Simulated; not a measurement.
# AlGa3N4: from a guess to a relaxed structure, part 3 of 3

Where does this trial cell of AlGa3N4 go when cell and atoms are let free?

DFT PBE, scalar-relativistic, plane waves, PAW. The steps go on from the part before.

## (5) Final relaxation

The end of the coarse run is made exact in the group found at a tolerance of 0.06 Å and reduced to its primitive cell.

File input.yaml:

```yaml
crystal:
  lattice:
    - [4.2226687016, 0.0, 0.0]
    - [0.0, 4.2226687016, 0.0]
    - [0.0, 0.0, 4.2226687016]
  atoms:
    - { symbol: Al, position: [0.5, 0.5, 0.5] }
    - { symbol: Ga, position: [0.0, 0.5, 0.0] }
    - { symbol: Ga, position: [0.0, 0.0, 0.5] }
    - { symbol: Ga, position: [0.5, 0.0, 0.0] }
    - { symbol: "N", position: [0.5, 0.0, 0.5] }
    - { symbol: "N", position: [0.0, 0.0, 0.0] }
    - { symbol: "N", position: [0.5, 0.5, 0.0] }
    - { symbol: "N", position: [0.0, 0.5, 0.5] }
basis:
  ecutwfc: 420
kpoints:
  mp_grid: { grid: [6, 6, 6] }
hamiltonian:
  xc: pbe
scf:
  occupations: { method: gaussian, width: 0.02 }
output:
  forces: true
  stress: true
  eigenvalues: true
  write_density: true
  write_potential: true
  elf: true
  volumetric_format: npy
relax:
  adjacent_minimum: "off"
  f_tol: 0.01
  max_steps: 80
  cell: { stress_tol: 0.05 }
```

Launch:

```sh
$ dft run input.yaml --threads 1 --pin off --max-ram 2560MiB --backend cpu --events-out ev --progress --plain --runs-dir out
```

Standard output:

```text
Warning: RAYON_NUM_THREADS=1 ignored (pool sized by the plan → 1); use --threads N
Engine: dft, x86_64-unknown-linux-gnu
Pseudopotentials: kind: paw
Pseudopotential: Al, paw, valence charge 3, recommended cutoff 420 eV (normal), Al.paw
Pseudopotential: Ga, paw, valence charge 13, recommended cutoff 420 eV (normal), Ga.paw
Pseudopotential: N, paw, valence charge 5, recommended cutoff 420 eV (normal), N.paw
Functional definition: PBE
  parameter kappa = 0.804
  parameter beta = 0.06672455060314922
  exchange = pbe_x(kappa = kappa, mu = beta*pi^2/3)
  correlation = pbe_c(beta = beta)
Crystal: 8 atoms, lattice volume = 75.294 Å³
Basis set: ecut = 420 eV, 1419 PW (Γ), exchange–correlation on 60×60×60 points (8 copies of the dense FFT grid, shifted against one another)
Bands: 39, of which v1, the nominal top of the filled ones, is band 31 counted from 1 (30 counted from 0)
Symmetry: 48 space group operations
Space group: Pm-3m (ITA 221), of the structure as read, at distance tolerance 4.2e-5 Å
k-points: 20 of 216
Non-local potential: Al, projectors of the file, l = 0: 2, l = 1: 2, l = 2: 1
Non-local potential: Ga, projectors of the file, l = 0: 2, l = 1: 2, l = 2: 3, l = 3: 1
Non-local potential: N, projectors of the file, l = 0: 2, l = 1: 2, l = 2: 1
PAW form: soft (Blöchl's): semilocal exchange-correlation on the pseudo side does not see the compensation charge
PAW one-centre angular grid: Al, 110 points (default); XC on 64 Gauss nodes
PAW one-centre angular grid: Ga, 590 points (default); XC on 64 Gauss nodes
PAW one-centre angular grid: N, 110 points (default); XC on 64 Gauss nodes
Initial density: superposition of atomic densities (neutral atoms: chi_scale 0, normalization atom), corrected by the library's trained network
Initial wavefunctions: pseudopotential atomic-orbital guess
Functional: x = pbe(κ = 0.804, μ = 0.2195149727645171), c = pbe(β = 0.06672455060314922)
SCF iter   1: F=—  HF=-13424.580293 eV  |F-HF|=—  |Δ(HF+E_count)|=         —  Δρ=2.29e-3  dr2=1.99e-3  ethr=1.77e-3  ⟨swp⟩=6.8  Hψ=2971  notcnv=0
preconditioner: auto → Resta (q_TF=auto, 2.641 Å⁻¹)  ε∞=5.1  [insulator: Δε(μ)=0.719 eV  Ē_g=16.694 eV  σ=0.020 eV  W_gap=1.00  n_scr=26 (ndim 8)  ℏωp=33.7 eV  f_vac=0.000  D(μ)=0.00/eV (n_scr^D=0)  ε∞_Penn≈5.1]
SCF iter   2: F=—  HF=-13424.580132 eV  |F-HF|=—  |Δ(HF+E_count)|=   1.61e-4  Δρ=1.34e-3  dr2=6.46e-4  ethr=3.20e-6  ⟨swp⟩=2.1  Hψ=1496  notcnv=0  defer=14
SCF iter   3: F=—  HF=-13424.580342 eV  |F-HF|=—  |Δ(HF+E_count)|=   2.10e-4  Δρ=5.00e-4  dr2=1.76e-4  ethr=1.04e-6  ⟨swp⟩=2.2  Hψ=1281  notcnv=0  defer=14
SCF iter   4: F=—  HF=-13424.580296 eV  |F-HF|=—  |Δ(HF+E_count)|=   4.56e-5  Δρ=8.24e-5  dr2=2.40e-6  ethr=2.84e-7  ⟨swp⟩=2.0  Hψ=1260  notcnv=0  defer=14
SCF iter   5: F=—  HF=-13424.580628 eV  |F-HF|=—  |Δ(HF+E_count)|=   3.31e-4  Δρ=2.40e-5  dr2=2.56e-7  ethr=3.87e-9  ⟨swp⟩=2.0  Hψ=1335  notcnv=0  defer=14
SCF iter   6: F=-13424.580628 eV  HF=-13424.580628 eV  |F-HF|=6.89e-8  |Δ(HF+E_count)|=   1.67e-7  Δρ=8.84e-6  dr2=5.39e-8  ethr=1.61e-10  ⟨swp⟩=13.1  Hψ=5288  notcnv=0
SCF 1 converged in 6 iterations: F = -13424.580628 eV  dr2 = 5.39e-8
relax step   1: F+E_penalty+E_count = -13424.58062768 eV  Δ(F+E_penalty+E_count) = +0.000e0 eV  max|allowed force component| = 1.709e-29 eV/Å  Δτ_max = 0.0000 Å  P = +0.068 GPa  Ω = 75.294 Å³  (6 SCF iters, dr2 threshold 1.00e-7 eV, accepted)
Crystal: 8 atoms, lattice volume = 75.308 Å³
Initial density: handed on by an earlier stage of this run
Initial wavefunctions: those handed on with the density
iter 1 solved again at ethr=2.06e-9 eV; its pass at ethr=3.10e-3 eV (dr2=1.28e-6 eV) is discarded
SCF iter   1: F=—  HF=-13424.580258 eV  |F-HF|=—  |Δ(HF+E_count)|=         —  Δρ=4.32e-5  dr2=1.37e-6  ethr=2.06e-9  ⟨swp⟩=2.1  Hψ=3179  notcnv=0
preconditioner: auto → Resta (q_TF=auto, 2.641 Å⁻¹)  ε∞=5.1  [insulator: Δε(μ)=0.715 eV  Ē_g=16.701 eV  σ=0.020 eV  W_gap=1.00  n_scr=26 (ndim 8)  ℏωp=33.7 eV  f_vac=0.000  D(μ)=0.00/eV (n_scr^D=0)  ε∞_Penn≈5.1]
SCF iter   2: F=—  HF=-13424.580579 eV  |F-HF|=—  |Δ(HF+E_count)|=   3.21e-4  Δρ=1.11e-5  dr2=6.51e-8  ethr=2.06e-9  ⟨swp⟩=2.0  Hψ=1397  notcnv=0
SCF iter   3: F=—  HF=-13424.580579 eV  |F-HF|=—  |Δ(HF+E_count)|=   7.52e-9  Δρ=6.52e-6  dr2=2.32e-8  ethr=1.84e-11  ⟨swp⟩=7.0  Hψ=4038  notcnv=0
SCF iter   4: F=-13424.580579 eV  HF=-13424.580579 eV  |F-HF|=4.56e-9  |Δ(HF+E_count)|=   1.02e-8  Δρ=3.12e-6  dr2=7.15e-9  ethr=1.84e-11  ⟨swp⟩=6.8  Hψ=3929  notcnv=0
SCF 2 converged in 4 iterations: F = -13424.580579 eV  dr2 = 7.15e-9
relax step   2: F+E_penalty+E_count = -13424.58057913 eV  Δ(F+E_penalty+E_count) = +4.855e-5 eV  max|allowed force component| = 4.828e-30 eV/Å  Δτ_max = 0.0000 Å  P = +0.026 GPa  Ω = 75.308 Å³  energy of the carried Pulay correction = -5.268e-5 eV  (4 SCF iters, dr2 threshold 1.14e-8 eV, accepted)
Initial wavefunctions: pseudopotential atomic-orbital guess (no wavefunctions were taken with the density)
iter 1 solved again at ethr=1.34e-8 eV; its pass at ethr=3.10e-3 eV (dr2=8.33e-6 eV) is discarded
SCF iter   1: F=—  HF=-13424.580256 eV  |F-HF|=—  |Δ(HF+E_count)|=         —  Δρ=9.31e-6  dr2=6.62e-8  ethr=1.34e-8  ⟨swp⟩=3.4  Hψ=5224  notcnv=0
preconditioner: auto → Resta (q_TF=auto, 2.641 Å⁻¹)  ε∞=5.1  [insulator: Δε(μ)=0.716 eV  Ē_g=16.702 eV  σ=0.020 eV  W_gap=1.00  n_scr=26 (ndim 8)  ℏωp=33.7 eV  f_vac=0.000  D(μ)=0.00/eV (n_scr^D=0)  ε∞_Penn≈5.1]
SCF iter   2: F=—  HF=-13424.580579 eV  |F-HF|=—  |Δ(HF+E_count)|=   3.23e-4  Δρ=6.10e-6  dr2=2.48e-8  ethr=1.07e-10  ⟨swp⟩=3.0  Hψ=1534  notcnv=0
SCF iter   3: F=—  HF=-13424.580579 eV  |F-HF|=—  |Δ(HF+E_count)|=   4.05e-9  Δρ=3.37e-6  dr2=7.83e-9  ethr=4.00e-11  ⟨swp⟩=1.8  Hψ=862  notcnv=0
SCF iter   4: F=—  HF=-13424.580579 eV  |F-HF|=—  |Δ(HF+E_count)|=  8.42e-10  Δρ=1.79e-6  dr2=2.56e-9  ethr=1.26e-11  ⟨swp⟩=1.8  Hψ=802  notcnv=0
SCF iter   5: F=—  HF=-13424.580579 eV  |F-HF|=—  |Δ(HF+E_count)|=  2.35e-10  Δρ=8.11e-7  dr2=5.60e-10  ethr=4.12e-12  ⟨swp⟩=3.0  Hψ=1445  notcnv=0
SCF iter   6: F=—  HF=-13424.580579 eV  |F-HF|=—  |Δ(HF+E_count)|=  1.46e-10  Δρ=3.45e-7  dr2=1.31e-10  ethr=1.00e-12  ⟨swp⟩=2.5  Hψ=1357  notcnv=0
SCF iter   7: F=-13424.580579 eV  HF=-13424.580579 eV  |F-HF|=7.28e-12  |Δ(HF+E_count)|=  4.55e-11  Δρ=1.41e-7  dr2=1.97e-11  ethr=1.00e-12  ⟨swp⟩=6.5  Hψ=3210  notcnv=0
SCF 3 converged in 7 iterations: F = -13424.580579 eV  dr2 = 1.97e-11
relax step   3: F+E_penalty+E_count = -13424.58057913 eV  Δ(F+E_penalty+E_count) = -3.944e-9 eV  max|allowed force component| = 5.447e-30 eV/Å  Δτ_max = 0.0000 Å  P = +0.027 GPa  Ω = 75.308 Å³  stress off target by 2.66e-2 GPa  SCF on the basis re-selected at this cell (its energy is not comparable with the rows above)  (7 SCF iters)
basis re-selected at this cell: Δ(F+E_penalty+E_count) = -3.944e-9 eV, ΔP = +0.001 GPa vs the last step (what re-selecting the basis moved, of the pressure what is left beyond the Pulay correction that the steps carried, after the strain that the cell walked since its last selection, with what the two solves' SCF thresholds leave and, on support functions, any second-order correction that the steps lacked; it is no measure of the basis error at this ecutwfc). This SCF's stress stands 2.66e-2 GPa from its target on what of the cell is left free (relax.cell.stress_tol is 5.00e-2 GPa) and its largest allowed force component is 5.45e-30 eV/Å (relax.f_tol is 1.00e-2 eV/Å): within both
SCF converged after 7 iterations
Free energy (F): -13424.580579 eV
Harris-Foulkes:  -13424.580579 eV  (|F-HF|=7.28e-12)
Internal energy: -13424.580579 eV  (E = F + TS)
E sigma→0 (E₀):  -13424.580579 eV
Fermi energy:    12.612854 eV
--- Per-component energies (eV) ---
  E_band       = 147.449680
  E_kinetic    = 902.001148
  E_local      = -5745.834144  (includes V_loc(G=0)·N_el)
  E_nonlocal   = 1485.444991
  E_hartree    = 2685.013332
  E_xc         = -487.220896
  E_vxc        = -510.012660  (∫ρ·V_xc dr)
  E_paw        = -6966.399725  (= ΣΔE_a)
  E_vpaw       = -1354.175900  (= ΣTr[D̂ρ^β])
  E_aug_tail   = -0.000280  (compensation charges beyond the density's cutoff)
  E_ewald      = -5297.585005
  E_smearing   = -0.000000  (= −TS)
  E_closure    = 0.000000  (closes the sum)
  Σ components = -13424.580579   (vs F -13424.580579, Δ=0.00e0)
--- Forces (eV/Å), atoms counted from 1 ---
  atom   1  Al     0.00000000     0.00000000     0.00000000
  atom   2  Ga    -0.00000000    -0.00000000     0.00000000
  atom   3  Ga     0.00000000    -0.00000000    -0.00000000
  atom   4  Ga     0.00000000    -0.00000000    -0.00000000
  atom   5  N      0.00000000    -0.00000000     0.00000000
  atom   6  N      0.00000000     0.00000000     0.00000000
  atom   7  N      0.00000000     0.00000000    -0.00000000
  atom   8  N      0.00000000    -0.00000000     0.00000000
  max |Σ_I F_I| component: 6.91e-30 eV/Å
--- Stress (GPa, compression-positive) ---
        0.026560       0.000000       0.000000
        0.000000       0.026560       0.000000
        0.000000       0.000000       0.026560
  P = ⅓ Tr σ = 0.0266 GPa (0.266 kbar)
--- Band table (eV; the first three rows and the last of 20) ---
  k-point 0: bands = ["-4.8181", "-3.3919", "-3.0018", "-3.0018", "-1.8061", "-1.8061", "-1.8061", "-1.5812", "-1.5812", "-1.5812", "-1.5533", "-1.5533", "-1.4881", "-1.4121", "-1.4121", "-1.4121", "0.7704", "0.7704", "1.4239", "5.2980", "5.2980", "5.2980", "9.3324", "9.3324", "9.3324", "9.4345", "9.4345", "9.4345", "11.9046", "11.9046", "11.9046", "12.9702", "12.9702", "14.1258", "15.7111", "19.3780", "19.3780", "19.3780", "24.3818"]
  k-point 1: bands = ["-4.6429", "-3.3367", "-3.0144", "-2.9137", "-1.8009", "-1.7889", "-1.7889", "-1.5901", "-1.5870", "-1.5870", "-1.5861", "-1.5557", "-1.5147", "-1.4454", "-1.4454", "-1.4121", "0.2648", "0.6904", "1.2477", "5.5095", "5.5095", "5.9944", "8.7619", "8.9841", "8.9841", "8.9962", "9.5436", "9.5436", "11.1152", "11.7167", "11.7167", "13.6459", "14.0509", "15.0516", "16.4139", "19.5691", "19.9181", "19.9181", "23.9079"]
  k-point 2: bands = ["-4.1640", "-3.2422", "-3.0741", "-2.7067", "-1.7898", "-1.7394", "-1.7394", "-1.6529", "-1.6115", "-1.6020", "-1.6020", "-1.5966", "-1.5416", "-1.5231", "-1.5231", "-1.4120", "-0.8121", "0.5208", "1.1629", "6.1087", "6.1087", "7.2725", "8.0241", "8.0681", "8.0681", "8.3571", "9.8307", "9.9645", "9.9645", "11.2235", "11.2235", "15.2686", "16.1484", "16.7676", "17.7981", "20.1159", "21.1725", "21.1725", "22.6987"]
  k-point 19: bands = ["-1.8708", "-1.8672", "-1.8672", "-1.8672", "-1.8505", "-1.8505", "-1.8505", "-1.8063", "-1.7480", "-1.7480", "-1.7480", "-1.6897", "-1.6897", "-1.6897", "-1.5557", "-1.5557", "-1.4663", "-1.4663", "-1.4663", "3.9239", "3.9239", "3.9239", "5.0888", "11.2784", "11.2784", "12.1274", "12.1274", "12.1274", "12.2153", "12.2153", "12.2153", "17.0706", "17.1750", "17.1750", "17.1750", "21.4834", "21.4834", "21.4916", "21.4916"]
--- Relaxed structure (2 steps of the walk, 2 accepted, 1 SCFs on fresh bases) ---
  F+E_penalty+E_count = -13424.58057913 eV   max|allowed force component| = 5.447e-30 eV/Å   (the final SCF, on the basis selected at the relaxed cell)
  cell:  # Å, volume = 75.3081 Å³
    - [4.222930863666107, -2.0061770254033706e-36, 0.0]
    - [-2.0061770254033706e-36, 4.222930863666107, 0.0]
    - [0.0, 0.0, 4.222930863666107]
  atoms:
    - { symbol: Al, position: [0.5, 0.5, 0.5] }
    - { symbol: Ga, position: [2.1458236314289223e-39, 0.5, -1.3048927488418982e-40] }
    - { symbol: Ga, position: [4.4656329627033846e-39, -6.596957785811819e-40, 0.5] }
    - { symbol: Ga, position: [0.5, -1.239648111399796e-39, -2.464797414479141e-40] }
    - { symbol: N, position: [0.5, -6.596957785811401e-40, 0.5] }
    - { symbol: N, position: [2.145823631428899e-39, -1.4136338112453898e-39, -7.104416077028113e-40] }
    - { symbol: N, position: [0.5, 0.5, 2.1748212480698306e-40] }
    - { symbol: N, position: [2.1458236314289223e-39, 0.5, 0.5] }
```

Run time: 19 s. Hardware: 1 thread of Intel Xeon Platinum 8259CL at 2.50GHz (Skylake/Cascade Lake), shared host; peak memory 0.44 GiB.

Relaxation path:

| step | energy from step 1 (eV/cell) | largest force component (eV/Å) | pressure (GPa) | volume (Å³) |
| --- | --- | --- | --- | --- |
| 1 | 0.0000 | 0.0000 | 0.07 | 75.29 |
| 2 | 0.0000 | 0.0000 | 0.03 | 75.31 |
| 3 | 0.0000 | 0.0000 | 0.03 | 75.31 |

Step 1 is the start. Step 3 repeats the geometry before it on a plane-wave basis chosen anew for that cell, so its energy need not be comparable with the rows above.

|  | before | after | change |
| --- | --- | --- | --- |
| a (Å) | 4.223 | 4.223 | 0.0 % |
| b (Å) | 4.223 | 4.223 | 0.0 % |
| c (Å) | 4.223 | 4.223 | 0.0 % |
| volume (Å³/atom) | 9.41 | 9.41 | 0.0 % |
| shortest distance (Å) | 2.111 | 2.111 | 0.0 % |
| space group (0.01 Å) | Pm-3m | Pm-3m | same |

The run keeps the 48 symmetry operations of the start, so it could not have lowered the symmetry.

Density in a lattice plane of the grid's cell (edges 4.22 and 4.22 Å, at 0.500 of the third edge), which holds Al and Ga and N.

Ten even steps from '0' (0.05 e/Å³) to '9' (53.00 e/Å³):
```
641000000000000000000014
110000000000000000000001
000000000000000000000000
000000000000000000000000
000000000000000000000000
000000000000000000000000
000000000000000000000000
000000000000000000000000
000000000000000000000000
000000000000000000000000
000000000000000000000000
000000000000000000000000
000000000000000000000000
000000000000000000000000
000000000000000000000000
000000000000000000000000
000000000000000000000000
110000000000000000000001
641000000000000000000014
962000000000000000000026
```
Columns run along the first of these edges and rows up along the second, over one cell in 24 and 20 even steps from the bottom left corner. Atoms in the plane (fractional): Al at (0.50, 0.50), Ga at (0.00, 1.00), N at (0.50, 0.00), N at (0.00, 0.50).

ELF in the same plane.

Ten even steps from ' ' (0.01) to '@' (0.85):
```
      ....::==##@@@@##==::==##@@@@##==::....    
      ..::::--**%%@@@@%%##%%@@@@%%**--::::..    
......::..::--++##@@@@@@@@@@@@@@##++--::..::....
::::::::....::--++##@@@@@@@@@@##++--::....::::::
======--::::..::--++##@@@@@@##++--::..::::--====
%%####**++--::::::--++**##**++--::::::--++**####
@@@@@@%%##**==--::..::::::::::..::--==**##%%@@@@
##%%@@@@@@%%##++::              ::++##%%@@@@@@%%
::==##@@@@@@%%##--              --##%%@@@@@@##==
  ..**@@@@@@@@##==              ==##@@@@@@@@**..
::==##@@@@@@%%##--              --##%%@@@@@@##==
##%%@@@@@@%%##++::              ::++##%%@@@@@@%%
@@@@@@%%##**==--::..::::::::::..::--==**##%%@@@@
%%####**++--::::::--++**##**++--::::::--++**####
======--::::..::--++##@@@@@@##++--::..::::--====
::::::::....::--++##@@@@@@@@@@##++--::....::::::
......::..::--++##@@@@@@@@@@@@@@##++--::..::....
      ..::::--**%%@@@@%%##%%@@@@%%**--::::..    
      ....::==##@@@@##==::==##@@@@##==::....    
++      ..::==##@@%%**..  ..**%%@@##==::..      
```
Columns run along the first of these edges and rows up along the second, over one cell in 24 and 20 even steps from the bottom left corner. Atoms in the plane (fractional): Al at (0.50, 0.50), Ga at (0.00, 1.00), N at (0.50, 0.00), N at (0.00, 0.50).

Both are smooth fields of the valence electrons: close to the nuclei they are not physical.

Outside the cores ELF peaks at 0.86 on the N–Al line, 0.8 Å from N; 0.81 in the shell around N, 0.6 Å from N.

## (6) What came out

What follows sums up all 3 parts. Changes of volume or cell count from the first structure of part 1.

```
                                                              quantity                                                                      value
                                symmetry at the end (tolerance 0.02 Å)                                                space group Pm-3m (No. 221)
                                                     conventional cell  a = 4.223 Å, b = 4.223 Å, c = 4.223 Å, α = 90.00°, β = 90.00°, γ = 90.00°
                                                                volume                                                               9.41 Å³/atom
energy over the elements (uncorrected; H, N, O, F and Cl as molecules)                                                              -0.25 eV/atom
                                                       gap on the mesh                                                                    0.72 eV
```

In words: The space group Pm-3m (No. 221) is kept, and the volume per atom shrinks by 33.0 % from the first guess. A negative formation energy is needed for stability but isn't enough; other structures and compounds were not set against it here. No finished test with a distortion of lower symmetry is shown, so the end may be a saddle point. Other magnetic orders were not searched.
